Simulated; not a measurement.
# Si2Os3Ru: a trial structure relaxed, part 2 of 3

Aim: relax a trial structure of Si2Os3Ru and see where it ends.

DFT PBE, scalar-relativistic, plane waves, PAW. Earlier steps stand in the parts before.

### 3 Rough relaxation on the coarse mesh

Contents of input.yaml:

```yaml
crystal:
  lattice:
    - [3.00429501, 0.0, 0.0]
    - [-1.5021475, 2.6017958, 0.0]
    - [0.0, 0.0, 12.22573189]
  atoms:
    - { symbol: Si, position: [0.0, 0.0, 0.8408849] }
    - { symbol: Si, position: [0.0, 0.0, 0.1591151] }
    - { symbol: Ru, position: [0.33333333, 0.66666667, 0.0] }
    - { symbol: Os, position: [0.33333333, 0.66666667, 0.3182302] }
    - { symbol: Os, position: [0.66666667, 0.33333333, 0.5] }
    - { symbol: Os, position: [0.33333333, 0.66666667, 0.6817698] }
basis:
  ecutwfc: 420
kpoints:
  mp_grid: { grid: [6, 6, 2] }
hamiltonian:
  xc: pbe
scf:
  occupations: { method: gaussian, width: 0.1 }
  lower_state_search: "off"
output:
  forces: true
  stress: true
  eigenvalues: true
relax:
  adjacent_minimum: "off"
  f_tol: 0.04
  max_steps: 70
  cell: { stress_tol: 0.4 }
```

Run with:

```sh
$ dft run input.yaml --threads 1 --pin off --max-ram 2560MiB --backend cpu --events-out ev --progress --plain --runs-dir out
```

Standard output:

```text
Warning: RAYON_NUM_THREADS=1 ignored (pool sized by the plan → 1); use --threads N
Engine: dft, x86_64-unknown-linux-gnu
Pseudopotentials: kind: paw
Pseudopotential: Si, paw, valence charge 4, recommended cutoff 420 eV (normal), Si.paw
Pseudopotential: Ru, paw, valence charge 16, recommended cutoff 420 eV (normal), Ru.paw
Pseudopotential: Os, paw, valence charge 16, recommended cutoff 420 eV (normal), Os.paw
Functional definition: PBE
  parameter kappa = 0.804
  parameter beta = 0.06672455060314922
  exchange = pbe_x(kappa = kappa, mu = beta*pi^2/3)
  correlation = pbe_c(beta = beta)
Crystal: 6 atoms, lattice volume = 95.563 Å³
Basis set: ecut = 420 eV, 1817 PW (Γ), exchange–correlation on 48×48×180 points (8 copies of the dense FFT grid, shifted against one another)
Bands: 44, of which v1, the nominal top of the filled ones, is band 36 counted from 1 (35 counted from 0)
Symmetry: 12 space group operations
Space group: P-6m2 (ITA 187), of the structure as read, at distance tolerance 4.6e-5 Å
k-points: 14 of 72 (time reversal used)
Non-local potential: Si, projectors of the file, l = 0: 2, l = 1: 2, l = 2: 2
Non-local potential: Ru, projectors of the file, l = 0: 3, l = 1: 2, l = 2: 2, l = 3: 1
Non-local potential: Os, projectors of the file, l = 0: 3, l = 1: 2, l = 2: 2, l = 3: 1
PAW form: soft (Blöchl's): semilocal exchange-correlation on the pseudo side does not see the compensation charge
PAW one-centre angular grid: Si, 110 points (default); XC on 64 Gauss nodes
PAW one-centre angular grid: Ru, 590 points (default); XC on 64 Gauss nodes
PAW one-centre angular grid: Os, 590 points (default); XC on 64 Gauss nodes
Initial density: superposition of atomic densities (neutral atoms: chi_scale 0, normalization atom), corrected by the library's trained network
Initial wavefunctions: pseudopotential atomic-orbital guess
Functional: x = pbe(κ = 0.804, μ = 0.2195149727645171), c = pbe(β = 0.06672455060314922)
SCF iter   1: F=—  HF=-41303.169438 eV  |F-HF|=—  |Δ(HF+E_count)|=         —  Δρ=2.03e-2  dr2=2.87e0  ethr=1.77e-3  ⟨swp⟩=5.9  Hψ=2261  notcnv=0
preconditioner: auto → Kerker (q_TF=auto, 2.603 Å⁻¹)  [metal: Δε(μ)=0.033 eV  Ē_g=5.464 eV  σ=0.100 eV  W_gap=0.19  n_scr=28 (ndim 8)  ℏωp=24.0 eV  f_vac=0.000  D(μ)=8.19/eV (n_scr^D=92)]
SCF iter   2: F=—  HF=-41303.121716 eV  |F-HF|=—  |Δ(HF+E_count)|=   4.77e-2  Δρ=1.01e-2  dr2=9.52e-1  ethr=1.77e-3  ⟨swp⟩=1.0  Hψ=728  notcnv=0
SCF iter   3: F=—  HF=-41303.101229 eV  |F-HF|=—  |Δ(HF+E_count)|=   2.05e-2  Δρ=1.35e-3  dr2=1.69e-2  ethr=1.32e-3  ⟨swp⟩=1.0  Hψ=594  notcnv=0
SCF iter   4: F=—  HF=-41303.100272 eV  |F-HF|=—  |Δ(HF+E_count)|=   9.56e-4  Δρ=4.15e-4  dr2=2.85e-3  ethr=2.34e-5  ⟨swp⟩=1.0  Hψ=594  notcnv=0
SCF iter   5: F=—  HF=-41303.100181 eV  |F-HF|=—  |Δ(HF+E_count)|=   9.19e-5  Δρ=2.49e-4  dr2=1.07e-4  ethr=3.96e-6  ⟨swp⟩=1.0  Hψ=594  notcnv=0
SCF iter   6: F=—  HF=-41303.100177 eV  |F-HF|=—  |Δ(HF+E_count)|=   3.52e-6  Δρ=5.24e-5  dr2=5.90e-6  ethr=1.49e-7  ⟨swp⟩=1.7  Hψ=679  notcnv=0
SCF iter   7: F=—  HF=-41303.100195 eV  |F-HF|=—  |Δ(HF+E_count)|=   1.76e-5  Δρ=1.32e-5  dr2=2.25e-7  ethr=8.20e-9  ⟨swp⟩=1.6  Hψ=608  notcnv=0  defer=2
SCF iter   8: F=-41303.100195 eV  HF=-41303.100195 eV  |F-HF|=3.00e-8  |Δ(HF+E_count)|=   6.64e-9  Δρ=3.35e-6  dr2=3.58e-8  ethr=1.39e-10  ⟨swp⟩=7.8  Hψ=2278  notcnv=0
SCF 1 converged in 8 iterations: F = -41303.100195 eV  dr2 = 3.58e-8
relax step   1: F+E_penalty+E_count = -41303.10019462 eV  Δ(F+E_penalty+E_count) = +0.000e0 eV  max|allowed force component| = 1.405e-1 eV/Å  Δτ_max = 0.0000 Å  P = -29.835 GPa  Ω = 95.563 Å³  (8 SCF iters, dr2 threshold 1.00e-7 eV, accepted)
Crystal: 6 atoms, lattice volume = 83.106 Å³
Basis set: ecut = 420 eV, 1635 PW (Γ), exchange–correlation on 48×48×180 points (8 copies of the dense FFT grid, shifted against one another)
Initial density: handed on by an earlier stage of this run
Initial wavefunctions: those handed on with the density
iter 1 solved again at ethr=3.04e-3 eV; its pass at ethr=3.10e-3 eV (dr2=2.19e0 eV) is discarded
SCF iter   1: F=—  HF=-41304.536689 eV  |F-HF|=—  |Δ(HF+E_count)|=         —  Δρ=1.50e-2  dr2=2.20e0  ethr=3.04e-3  ⟨swp⟩=1.0  Hψ=3251  notcnv=0
preconditioner: auto → Kerker (q_TF=auto, 2.664 Å⁻¹)  [metal: Δε(μ)=0.087 eV  Ē_g=6.449 eV  σ=0.100 eV  W_gap=0.46  n_scr=26 (ndim 8)  ℏωp=25.8 eV  f_vac=0.000  D(μ)=5.63/eV (n_scr^D=66)]
SCF iter   2: F=—  HF=-41304.486924 eV  |F-HF|=—  |Δ(HF+E_count)|=   4.98e-2  Δρ=8.57e-3  dr2=9.20e-1  ethr=3.04e-3  ⟨swp⟩=1.0  Hψ=616  notcnv=0
SCF iter   3: F=—  HF=-41304.456525 eV  |F-HF|=—  |Δ(HF+E_count)|=   3.04e-2  Δρ=2.40e-3  dr2=6.01e-3  ethr=1.28e-3  ⟨swp⟩=1.0  Hψ=616  notcnv=0
SCF iter   4: F=—  HF=-41304.455463 eV  |F-HF|=—  |Δ(HF+E_count)|=   1.06e-3  Δρ=1.15e-3  dr2=9.90e-3  ethr=8.35e-6  ⟨swp⟩=2.2  Hψ=957  notcnv=0
SCF iter   5: F=—  HF=-41304.455216 eV  |F-HF|=—  |Δ(HF+E_count)|=   2.47e-4  Δρ=2.00e-4  dr2=1.17e-4  ethr=8.35e-6  ⟨swp⟩=1.0  Hψ=597  notcnv=0
SCF iter   6: F=—  HF=-41304.455222 eV  |F-HF|=—  |Δ(HF+E_count)|=   6.02e-6  Δρ=4.95e-5  dr2=2.70e-6  ethr=1.62e-7  ⟨swp⟩=1.7  Hψ=697  notcnv=0
SCF iter   7: F=-41304.455221 eV  HF=-41304.455221 eV  |F-HF|=3.01e-8  |Δ(HF+E_count)|=   1.65e-7  Δρ=1.00e-5  dr2=7.84e-8  ethr=8.33e-10  ⟨swp⟩=7.5  Hψ=2379  notcnv=0
SCF 2 converged in 7 iterations: F = -41304.455221 eV  dr2 = 7.84e-8
relax step   2: F+E_penalty+E_count = -41304.45522146 eV  Δ(F+E_penalty+E_count) = -1.355e0 eV  max|allowed force component| = 5.945e-1 eV/Å  Δτ_max = 0.0362 Å  P = -0.790 GPa  Ω = 83.106 Å³  energy of the carried Pulay correction = +3.933e-3 eV  (7 SCF iters, dr2 threshold 6.00e-7 eV, accepted)
Crystal: 6 atoms, lattice volume = 82.281 Å³
iter 1 solved again at ethr=4.76e-4 eV; its pass at ethr=3.10e-3 eV (dr2=3.43e-1 eV) is discarded
SCF iter   1: F=—  HF=-41304.522599 eV  |F-HF|=—  |Δ(HF+E_count)|=         —  Δρ=7.14e-3  dr2=3.33e-1  ethr=4.76e-4  ⟨swp⟩=1.0  Hψ=2751  notcnv=0
preconditioner: auto → Kerker (q_TF=auto, 2.668 Å⁻¹)  [metal: Δε(μ)=0.058 eV  Ē_g=6.501 eV  σ=0.100 eV  W_gap=0.31  n_scr=28 (ndim 8)  ℏωp=25.9 eV  f_vac=0.000  D(μ)=6.49/eV (n_scr^D=80)]
SCF iter   2: F=—  HF=-41304.515027 eV  |F-HF|=—  |Δ(HF+E_count)|=   7.57e-3  Δρ=3.74e-3  dr2=1.20e-1  ethr=4.63e-4  ⟨swp⟩=1.0  Hψ=616  notcnv=0
SCF iter   3: F=—  HF=-41304.511007 eV  |F-HF|=—  |Δ(HF+E_count)|=   4.02e-3  Δρ=8.67e-4  dr2=1.56e-3  ethr=1.67e-4  ⟨swp⟩=1.0  Hψ=616  notcnv=0
SCF iter   4: F=—  HF=-41304.510825 eV  |F-HF|=—  |Δ(HF+E_count)|=   1.82e-4  Δρ=4.75e-4  dr2=1.33e-3  ethr=2.16e-6  ⟨swp⟩=2.1  Hψ=1053  notcnv=0
SCF iter   5: F=—  HF=-41304.510797 eV  |F-HF|=—  |Δ(HF+E_count)|=   2.76e-5  Δρ=9.33e-5  dr2=1.47e-5  ethr=1.84e-6  ⟨swp⟩=1.0  Hψ=616  notcnv=0
SCF iter   6: F=—  HF=-41304.510785 eV  |F-HF|=—  |Δ(HF+E_count)|=   1.20e-5  Δρ=2.87e-5  dr2=4.11e-6  ethr=2.04e-8  ⟨swp⟩=2.0  Hψ=827  notcnv=0
SCF iter   7: F=-41304.510785 eV  HF=-41304.510785 eV  |F-HF|=1.18e-7  |Δ(HF+E_count)|=   1.17e-7  Δρ=8.21e-6  dr2=1.32e-7  ethr=8.33e-10  ⟨swp⟩=3.5  Hψ=2141  notcnv=0
the search or the solves at the SCF's close seem to have found levels that the self-consistency loop had missed (the run counts 1). By its estimate they hold under 1e-12 electrons; where the run keeps them, the occupations were computed again with them
SCF 3 converged in 7 iterations: F = -41304.510785 eV  dr2 = 1.32e-7
relax step   3: F+E_penalty+E_count = -41304.51078509 eV  Δ(F+E_penalty+E_count) = -5.556e-2 eV  max|allowed force component| = 1.287e-1 eV/Å  Δτ_max = 0.0452 Å  P = +0.518 GPa  Ω = 82.281 Å³  energy of the carried Pulay correction = +4.213e-3 eV  (7 SCF iters, dr2 threshold 6.00e-7 eV, accepted)
Crystal: 6 atoms, lattice volume = 82.541 Å³
iter 1 solved again at ethr=1.53e-5 eV; its pass at ethr=3.10e-3 eV (dr2=1.10e-2 eV) is discarded
SCF iter   1: F=—  HF=-41304.513086 eV  |F-HF|=—  |Δ(HF+E_count)|=         —  Δρ=1.43e-3  dr2=1.10e-2  ethr=1.53e-5  ⟨swp⟩=2.7  Hψ=2466  notcnv=0
preconditioner: auto → Kerker (q_TF=auto, 2.667 Å⁻¹)  [metal: Δε(μ)=0.043 eV  Ē_g=6.478 eV  σ=0.100 eV  W_gap=0.24  n_scr=28 (ndim 8)  ℏωp=25.8 eV  f_vac=0.000  D(μ)=7.40/eV (n_scr^D=80)]
SCF iter   2: F=—  HF=-41304.512861 eV  |F-HF|=—  |Δ(HF+E_count)|=   2.25e-4  Δρ=6.49e-4  dr2=3.00e-3  ethr=1.53e-5  ⟨swp⟩=1.0  Hψ=616  notcnv=0
SCF iter   3: F=—  HF=-41304.512755 eV  |F-HF|=—  |Δ(HF+E_count)|=   1.06e-4  Δρ=1.78e-4  dr2=3.09e-4  ethr=4.17e-6  ⟨swp⟩=1.0  Hψ=616  notcnv=0
SCF iter   4: F=—  HF=-41304.512739 eV  |F-HF|=—  |Δ(HF+E_count)|=   1.62e-5  Δρ=4.31e-5  dr2=5.30e-6  ethr=4.30e-7  ⟨swp⟩=1.5  Hψ=623  notcnv=0
SCF iter   5: F=—  HF=-41304.512739 eV  |F-HF|=—  |Δ(HF+E_count)|=   6.41e-7  Δρ=1.51e-5  dr2=9.27e-7  ethr=7.35e-9  ⟨swp⟩=2.0  Hψ=860  notcnv=0
SCF iter   6: F=-41304.512738 eV  HF=-41304.512738 eV  |F-HF|=3.34e-8  |Δ(HF+E_count)|=   5.57e-8  Δρ=3.34e-6  dr2=3.81e-8  ethr=8.33e-10  ⟨swp⟩=3.8  Hψ=1756  notcnv=0
SCF 4 converged in 6 iterations: F = -41304.512738 eV  dr2 = 3.81e-8
relax step   4: F+E_penalty+E_count = -41304.51273843 eV  Δ(F+E_penalty+E_count) = -1.953e-3 eV  max|allowed force component| = 5.275e-2 eV/Å  Δτ_max = 0.0037 Å  P = -0.270 GPa  Ω = 82.541 Å³  energy of the carried Pulay correction = +4.124e-3 eV  (6 SCF iters, dr2 threshold 6.00e-7 eV, accepted)
Crystal: 6 atoms, lattice volume = 82.435 Å³
iter 1 solved again at ethr=4.14e-6 eV; its pass at ethr=3.10e-3 eV (dr2=2.98e-3 eV) is discarded
SCF iter   1: F=—  HF=-41304.513232 eV  |F-HF|=—  |Δ(HF+E_count)|=         —  Δρ=9.02e-4  dr2=2.95e-3  ethr=4.14e-6  ⟨swp⟩=1.0  Hψ=2074  notcnv=0
preconditioner: auto → Kerker (q_TF=auto, 2.667 Å⁻¹)  [metal: Δε(μ)=0.044 eV  Ē_g=6.489 eV  σ=0.100 eV  W_gap=0.24  n_scr=28 (ndim 8)  ℏωp=25.9 eV  f_vac=0.000  D(μ)=7.39/eV (n_scr^D=80)]
SCF iter   2: F=—  HF=-41304.513127 eV  |F-HF|=—  |Δ(HF+E_count)|=   1.05e-4  Δρ=3.85e-4  dr2=6.73e-4  ethr=4.10e-6  ⟨swp⟩=1.0  Hψ=616  notcnv=0
SCF iter   3: F=—  HF=-41304.513072 eV  |F-HF|=—  |Δ(HF+E_count)|=   5.45e-5  Δρ=9.21e-5  dr2=4.61e-5  ethr=9.34e-7  ⟨swp⟩=1.0  Hψ=616  notcnv=0
SCF iter   4: F=—  HF=-41304.513086 eV  |F-HF|=—  |Δ(HF+E_count)|=   1.40e-5  Δρ=2.41e-5  dr2=2.61e-6  ethr=6.40e-8  ⟨swp⟩=2.1  Hψ=826  notcnv=0
iter 5 did not close the SCF: its close was put off for the readings that it lacked (scf_convergence_deferred on its scf_iter line)
SCF iter   5: F=-41304.513086 eV  HF=-41304.513086 eV  |F-HF|=7.86e-8  |Δ(HF+E_count)|=   1.21e-7  Δρ=5.24e-6  dr2=8.78e-8  ethr=3.62e-9  ⟨swp⟩=1.6  Hψ=624  notcnv=0
SCF iter   6: F=-41304.513086 eV  HF=-41304.513086 eV  |F-HF|=2.32e-8  |Δ(HF+E_count)|=   9.60e-9  Δρ=2.06e-6  dr2=2.40e-8  ethr=1.22e-10  ⟨swp⟩=2.3  Hψ=1856  notcnv=0
SCF 5 converged in 6 iterations: F = -41304.513086 eV  dr2 = 2.40e-8
relax step   5: F+E_penalty+E_count = -41304.51308593 eV  Δ(F+E_penalty+E_count) = -3.475e-4 eV  max|allowed force component| = 6.907e-3 eV/Å  Δτ_max = 0.0024 Å  P = +0.098 GPa  Ω = 82.435 Å³  energy of the carried Pulay correction = +4.160e-3 eV  (6 SCF iters, dr2 threshold 1.74e-7 eV, accepted)
Basis set: ecut = 420 eV, 1635 PW (Γ), exchange–correlation on 40×40×160 points (8 copies of the dense FFT grid, shifted against one another)
Initial wavefunctions: pseudopotential atomic-orbital guess (no wavefunctions were taken with the density)
iter 1 solved again at ethr=2.79e-7 eV; its pass at ethr=3.10e-3 eV (dr2=2.01e-4 eV) is discarded
SCF iter   1: F=—  HF=-41304.507635 eV  |F-HF|=—  |Δ(HF+E_count)|=         —  Δρ=4.08e-4  dr2=2.02e-5  ethr=2.79e-7  ⟨swp⟩=3.0  Hψ=3693  notcnv=0
preconditioner: auto → Kerker (q_TF=auto, 2.667 Å⁻¹)  [metal: Δε(μ)=0.053 eV  Ē_g=6.489 eV  σ=0.100 eV  W_gap=0.29  n_scr=28 (ndim 8)  ℏωp=25.9 eV  f_vac=0.000  D(μ)=7.33/eV (n_scr^D=80)]
SCF iter   2: F=—  HF=-41304.507572 eV  |F-HF|=—  |Δ(HF+E_count)|=   6.24e-5  Δρ=2.14e-4  dr2=5.29e-6  ethr=2.80e-8  ⟨swp⟩=1.2  Hψ=691  notcnv=0
SCF iter   3: F=—  HF=-41304.507582 eV  |F-HF|=—  |Δ(HF+E_count)|=   1.04e-5  Δρ=1.01e-5  dr2=3.80e-8  ethr=7.34e-9  ⟨swp⟩=2.4  Hψ=1105  notcnv=0
SCF iter   4: F=—  HF=-41304.507583 eV  |F-HF|=—  |Δ(HF+E_count)|=   1.20e-8  Δρ=1.98e-6  dr2=1.08e-8  ethr=5.27e-11  ⟨swp⟩=1.0  Hψ=616  notcnv=0
iter 5 did not close the SCF: its close was put off for the readings that it lacked (scf_convergence_deferred on its scf_iter line)
SCF iter   5: F=-41304.507583 eV  HF=-41304.507583 eV  |F-HF|=6.55e-11  |Δ(HF+E_count)|=  7.28e-12  Δρ=3.25e-7  dr2=9.68e-11  ethr=1.50e-11  ⟨swp⟩=1.0  Hψ=616  notcnv=0
SCF iter   6: F=-41304.507583 eV  HF=-41304.507583 eV  |F-HF|=2.91e-11  |Δ(HF+E_count)|=  1.46e-11  Δρ=8.09e-8  dr2=4.37e-11  ethr=1.00e-12  ⟨swp⟩=2.1  Hψ=1729  notcnv=0
SCF 6 converged in 6 iterations: F = -41304.507583 eV  dr2 = 4.37e-11
relax step   6: F+E_penalty+E_count = -41304.50758251 eV  Δ(F+E_penalty+E_count) = +5.503e-3 eV  max|allowed force component| = 7.557e-3 eV/Å  Δτ_max = 0.0000 Å  P = +0.128 GPa  Ω = 82.435 Å³  stress off target by 2.00e-1 GPa  SCF on the basis re-selected at this cell (its energy is not comparable with the rows above)  (6 SCF iters)
basis re-selected at this cell: Δ(F+E_penalty+E_count) = +5.503e-3 eV, ΔP = +0.030 GPa vs the last step (what re-selecting the basis moved, of the pressure what is left beyond the Pulay correction that the steps carried, after the strain that the cell walked since its last selection, with what the two solves' SCF thresholds leave and, on support functions, any second-order correction that the steps lacked; it is no measure of the basis error at this ecutwfc). The dense FFT grid was sized anew with the basis: this SCF ran on 20×20×80 points, the steps before it on 24×24×90, so part of this shift can come from that change (see relax.cell in the input reference). This SCF's stress stands 2.00e-1 GPa from its target on what of the cell is left free (relax.cell.stress_tol is 4.00e-1 GPa) and its largest allowed force component is 7.56e-3 eV/Å (relax.f_tol is 4.00e-2 eV/Å): within both
SCF converged after 6 iterations
Free energy (F): -41304.507583 eV
Harris-Foulkes:  -41304.507583 eV  (|F-HF|=2.91e-11)
Internal energy: -41304.470925 eV  (E = F + TS)
E sigma→0 (E₀):  -41304.489254 eV
Entropy (-TS):   -0.036658 eV (-6.110 meV/atom)
Fermi energy:    20.868075 eV
--- Per-component energies (eV) ---
  E_band       = -410.244709
  E_kinetic    = 2293.208010
  E_local      = -5985.583486  (includes V_loc(G=0)·N_el)
  E_nonlocal   = 387.654642
  E_hartree    = 2470.650911
  E_xc         = -1105.243690
  E_vxc        = -1190.573783  (∫ρ·V_xc dr)
  E_paw        = -31522.285496  (= ΣΔE_a)
  E_vpaw       = -856.251320  (= ΣTr[D̂ρ^β])
  E_aug_tail   = -0.000392  (compensation charges beyond the density's cutoff)
  E_ewald      = -7842.871423
  E_smearing   = -0.036658  (= −TS)
  E_closure    = 0.000000  (closes the sum)
  Σ components = -41304.507583   (vs F -41304.507583, Δ=0.00e0)
--- Forces (eV/Å), atoms counted from 1 ---
  atom   1  Si    -0.00000000    -0.00000000    -0.00597935
  atom   2  Si    -0.00000000    -0.00000000     0.00597935
  atom   3  Ru     0.00000000     0.00000000    -0.00000000
  atom   4  Os    -0.00000000    -0.00000000    -0.00755710
  atom   5  Os     0.00000000     0.00000000     0.00000000
  atom   6  Os    -0.00000000    -0.00000000     0.00755710
  max |Σ_I F_I| component: 4.35e-16 eV/Å
--- Stress (GPa, compression-positive) ---
        0.092709       0.000000       0.000000
        0.000000       0.092709       0.000000
        0.000000       0.000000       0.199870
  P = ⅓ Tr σ = 0.1284 GPa (1.284 kbar)
--- Band table (eV; the first three rows and the last of 14) ---
  k-point 0: bands = ["-65.7070", "-65.4400", "-65.4357", "-51.7239", "-25.3884", "-24.9217", "-24.8679", "-24.8679", "-24.6614", "-24.6442", "-24.6442", "-24.6283", "-24.6283", "-21.7804", "-21.5495", "-21.5495", "7.8680", "8.6168", "11.2860", "13.2948", "13.3244", "14.8963", "17.7995", "17.7995", "17.8514", "17.8581", "17.8581", "17.8993", "18.2757", "18.3035", "18.3035", "18.4393", "18.4393", "19.6443", "19.7261", "19.7261", "20.0411", "20.0411", "20.9637", "20.9637", "21.8058", "21.8058", "27.1504", "29.2848"]
  k-point 1: bands = ["-65.7070", "-65.4400", "-65.4357", "-51.7239", "-25.3883", "-24.9216", "-24.8679", "-24.8679", "-24.6614", "-24.6442", "-24.6442", "-24.6283", "-24.6283", "-21.7804", "-21.5495", "-21.5495", "7.9356", "8.4860", "11.7968", "12.3424", "13.6654", "15.0866", "17.7972", "17.7972", "17.8581", "17.8581", "17.8733", "18.0275", "18.3226", "18.3246", "18.3246", "18.4182", "18.4182", "19.3437", "19.8300", "19.8300", "19.9070", "19.9070", "21.0183", "21.0183", "21.7835", "21.7835", "27.8778", "28.5550"]
  k-point 2: bands = ["-65.6974", "-65.4311", "-65.4278", "-51.7085", "-25.3450", "-25.0620", "-24.9046", "-24.8422", "-24.7985", "-24.7564", "-24.6762", "-24.6546", "-24.6486", "-21.7602", "-21.6756", "-21.5793", "8.5647", "9.2091", "12.1882", "14.0226", "14.1264", "15.3445", "16.8980", "16.9321", "17.1647", "17.5118", "17.6950", "17.8360", "18.2596", "18.4243", "18.5274", "18.8518", "18.9997", "19.1103", "19.1318", "19.3770", "19.7977", "20.7934", "20.8251", "21.3087", "22.0057", "24.0387", "25.8139", "26.5262"]
  k-point 13: bands = ["-65.6637", "-65.4001", "-65.4000", "-51.6547", "-25.3068", "-25.2607", "-25.2487", "-25.0119", "-25.0088", "-24.9560", "-24.8351", "-24.8163", "-24.7355", "-21.9026", "-21.8896", "-21.6892", "13.4083", "13.6262", "14.6128", "14.7384", "15.2005", "15.4515", "15.5137", "15.6353", "16.0690", "16.3155", "16.4066", "16.7768", "17.4027", "17.5849", "17.6526", "17.9129", "19.6682", "20.3082", "20.6333", "21.3042", "21.9454", "22.3415", "22.3452", "22.9084", "22.9199", "23.0501", "25.4004", "25.7246"]
--- Relaxed structure (5 steps of the walk, 5 accepted, 1 SCFs on fresh bases) ---
  F+E_penalty+E_count = -41304.50758251 eV   max|allowed force component| = 7.557e-3 eV/Å   (the final SCF, on the basis selected at the relaxed cell)
  cell:  # Å, volume = 82.4349 Å³
    - [2.8364452120996866, -2.7254686515831684e-9, -4.899461942491158e-18]
    - [-1.4182226036895182, 2.456433611483803, 2.4497309671685263e-18]
    - [-1.9937958124844124e-17, -2.2338703142315316e-32, 11.831271894621658]
  atoms:
    - { symbol: Si, position: [3.101985357443767e-17, -1.2335811476432839e-17, 0.8432796759396651] }
    - { symbol: Si, position: [3.065920339513662e-17, -1.233581147683299e-17, 0.15672032406033487] }
    - { symbol: Ru, position: [0.33333333333333337, 0.6666666666666666, 1.0050624970397856e-19] }
    - { symbol: Os, position: [0.33333333333333337, 0.6666666666666666, 0.3170936316092224] }
    - { symbol: Os, position: [0.6666666666666665, 0.3333333333333332, 0.5] }
    - { symbol: Os, position: [0.33333333333333337, 0.6666666666666666, 0.6829063683907778] }
```

It took 58 s on 1 thread of Intel Xeon at 2.50GHz (Skylake/Cascade Lake), shared host; peak memory 0.4 GiB.

The steps of the relaxation:

| step | E - E(step 1) (eV/cell) | largest force component (eV/Å) | pressure (GPa) | volume (Å³) |
| --- | --- | --- | --- | --- |
| 1 | 0.0000 | 0.1405 | -29.83 | 95.56 |
| 2 | -1.3550 | 0.5945 | -0.79 | 83.11 |
| 3 | -1.4106 | 0.1287 | 0.52 | 82.28 |
| 4 | -1.4125 | 0.0527 | -0.27 | 82.54 |
| 5 | -1.4129 | 0.0069 | 0.10 | 82.43 |
| 6 | -1.4074 | 0.0076 | 0.13 | 82.43 |

Step 1 is the start. Step 6 repeats the geometry before it on a plane-wave basis chosen anew for that cell, so its energy need not be comparable with the rows above.

|  | before | after | change |
| --- | --- | --- | --- |
| a (Å) | 3.004 | 2.836 | -5.6 % |
| b (Å) | 3.004 | 2.836 | -5.6 % |
| c (Å) | 12.226 | 11.831 | -3.2 % |
| volume (Å³/atom) | 15.93 | 13.74 | -13.7 % |
| shortest distance (Å) | 2.606 | 2.474 | -5.1 % |
| space group (0.01 Å) | P-6m2 | P-6m2 | same |

Forces and stress were held to the start's 12 operations: a distortion of lower symmetry was not tested.

[end of part 2 of 3]
